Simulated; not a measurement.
# SiNH2F2 (SMILES [NH][SiH](F)F) at UCAM-B3LYP/def2-SVPD

Aim: the electronic atomisation energy of SiNH2F2 at UCAM-B3LYP/def2-SVPD, from 5 runs. 

The results are computed with an electronic-structure code.

54 further runs of the same task are left out: 54 set aside as unsound or not needed.

### 1 The system as given

SiNH2F2 has 6 atoms, charge 0, and is taken as a doublet. As SMILES, `[NH][SiH](F)F`. The shape is that of a PBE0-D4/def2-TZVP optimisation. This is one conformer, not always the lowest.

Bond lengths: N1–Si2 1.727 Å, Si2–F3 1.580 Å, Si2–F4 1.587 Å, N1–H5 1.021 Å, Si2–H6 1.473 Å. Angles: N1–Si2–F3 107.9°, N1–Si2–F4 114.0°, F3–Si2–F4 106.4°, N1–Si2–H6 109.2°, F3–Si2–H6 109.9°, F4–Si2–H6 109.3°, Si2–N1–H5 116.5°.

### 2 The energy at UCAM-B3LYP/def2-SVPD

File run.yaml:

```yaml
crystal:
  periodic: [false, false, false]
  atoms:
    - {symbol: "N", position_ang: [-0.025400, 1.001700, -0.903700]}
    - {symbol: Si, position_ang: [0.188000, -0.244900, 0.273000]}
    - {symbol: F, position_ang: [1.578700, -0.941400, -0.004700]}
    - {symbol: F, position_ang: [-0.908600, -1.390200, 0.207400]}
    - {symbol: H, position_ang: [-0.977800, 1.156700, -1.236500]}
    - {symbol: H, position_ang: [0.187200, 0.354100, 1.618300]}
basis:
  gaussian:
    orbitals: def2-SVPD
magnetization:
  spin_polarized: true
  initial_magnetization: 1
hamiltonian:
  xc: {name: CAM-B3LYP}
accuracy: high
output: {orbitals: {seedname: orbitals}}
```

Started as:

```sh
$ dft run run.yaml --threads 1 --pin off --max-ram 3480MiB --events-out events.jsonl --progress --plain --runs-dir runs
```

Standard output:

```text
Warning: RAYON_NUM_THREADS=1 ignored (pool sized by the plan → 1); use --threads N
Functional definition: CAM-B3LYP
  name "CAM-B3LYP"
  parameter alpha = 0.19
  parameter beta = 0.46
  parameter omega = 0.33/bohr
  parameter ac = 0.81
  exchange = (1 - alpha - beta)*b88_x + beta*b88_x_sr(omega) + alpha*exact_x + beta*exact_x_lr(omega)
  correlation = (1 - ac)*vwn5_c + ac*lyp_c
2113 factors; integrals over basis functions are off by at most 3.2e-9 eV
492 factors; integrals over basis functions are off by at most 1.6e-9 eV
mean field evaluation 1: about -14822.1232 eV, gradient 3.6e1 eV
mean field evaluation 2: about -14820.7075 eV, gradient 4.3e1 eV
mean field evaluation 4: about -14826.6808 eV, gradient 1.7e0 eV
mean field evaluation 8: about -14826.7921 eV, gradient 2.0e-1 eV
mean field evaluation 16: about -14826.7966 eV, gradient 2.0e-2 eV
mean field evaluation 32: about -14826.7966 eV, gradient 7.9e-7 eV
mean field -14826.79660457 eV, -544.8747252541 hartree, gradient 5.5e-8 eV, S^2 0.753185; 2 other end points of the search recorded, 0 dependent functions left out
reference -14826.79662296 eV, -544.8747259300 hartree; 21, 20 occupied and 85, 86 virtual orbitals, 2113 factors
Total energy: -14826.79662296 eV, -544.8747259300 hartree
```

Run time: 9.9 s. Hardware: 1 thread of AMD EPYC 9R45 (Zen 5), shared host; peak memory 0.56 GiB.

### 3 The F atom at the same level

File molecule.yaml:

```yaml
crystal:
  periodic: [false, false, false]
  atoms:
    - symbol: F
      position_ang: [0.000000, 0.000000, 0.000000]
basis:
  gaussian:
    orbitals: def2-SVPD
hamiltonian:
  xc: {name: CAM-B3LYP}
accuracy: high
magnetization:
  spin_polarized: true
  initial_magnetization: 1
```

Run the same way, it converges to -99.62981 Eh (log not shown).

### 4 The H atom, same level

File in.yaml:

```yaml
basis:
  gaussian:
    orbitals: def2-SVPD
crystal:
  periodic: [false, false, false]
  atoms:
    - {symbol: H, position_ang: [0.000000, 0.000000, 0.000000]}
magnetization:
  spin_polarized: true
  initial_magnetization: 1
hamiltonian:
  xc: {name: CAM-B3LYP}
accuracy: high
```

Run the same way, it converges to -0.49790 Eh (log not shown).

### 5 The N atom

File input.yaml:

```yaml
crystal:
  periodic: [false, false, false]
  atoms:
    - symbol: "N"
      position_ang: [0.000000, 0.000000, 0.000000]
basis:
  gaussian:
    orbitals: def2-SVPD
magnetization:
  spin_polarized: true
  initial_magnetization: 3
hamiltonian:
  xc: {name: CAM-B3LYP}
accuracy: high
```

Run the same way, it converges to -54.51748 Eh (log not shown).

### 6 The Si atom

File in.yaml:

```yaml
crystal:
  periodic: [false, false, false]
  atoms:
    - {symbol: Si, position_ang: [0.000000, 0.000000, 0.000000]}
basis:
  gaussian:
    orbitals: def2-SVPD
accuracy: high
hamiltonian:
  xc: {name: CAM-B3LYP}
magnetization:
  spin_polarized: true
  initial_magnetization: 2
```

Run the same way, it converges to -289.27934 Eh (log not shown).

### 7 Summary of results

At UCAM-B3LYP/def2-SVPD:

| quantity | value |
| --- | --- |
| molecule: total energy | -544.87473 Eh |
| molecule: HOMO energy (highest over α and β) | -10.41 eV |
| molecule: LUMO energy (lowest over α and β) | -3.20 eV |
| molecule: ⟨S²⟩ | 0.753 |
| F atom: total energy | -99.62981 Eh |
| F atom: ⟨S²⟩ | 0.752 |
| H atom: total energy | -0.49790 Eh |
| H atom: ⟨S²⟩ | 0.750 |
| N atom: total energy | -54.51748 Eh |
| N atom: ⟨S²⟩ | 3.754 |
| Si atom: total energy | -289.27934 Eh |
| Si atom: ⟨S²⟩ | 2.004 |
| electronic atomisation energy | 22.381 eV |

What this shows: Taking the molecule apart into free atoms costs 22.38 eV (2159 kJ/mol), before zero-point energy and without spin-orbit coupling.
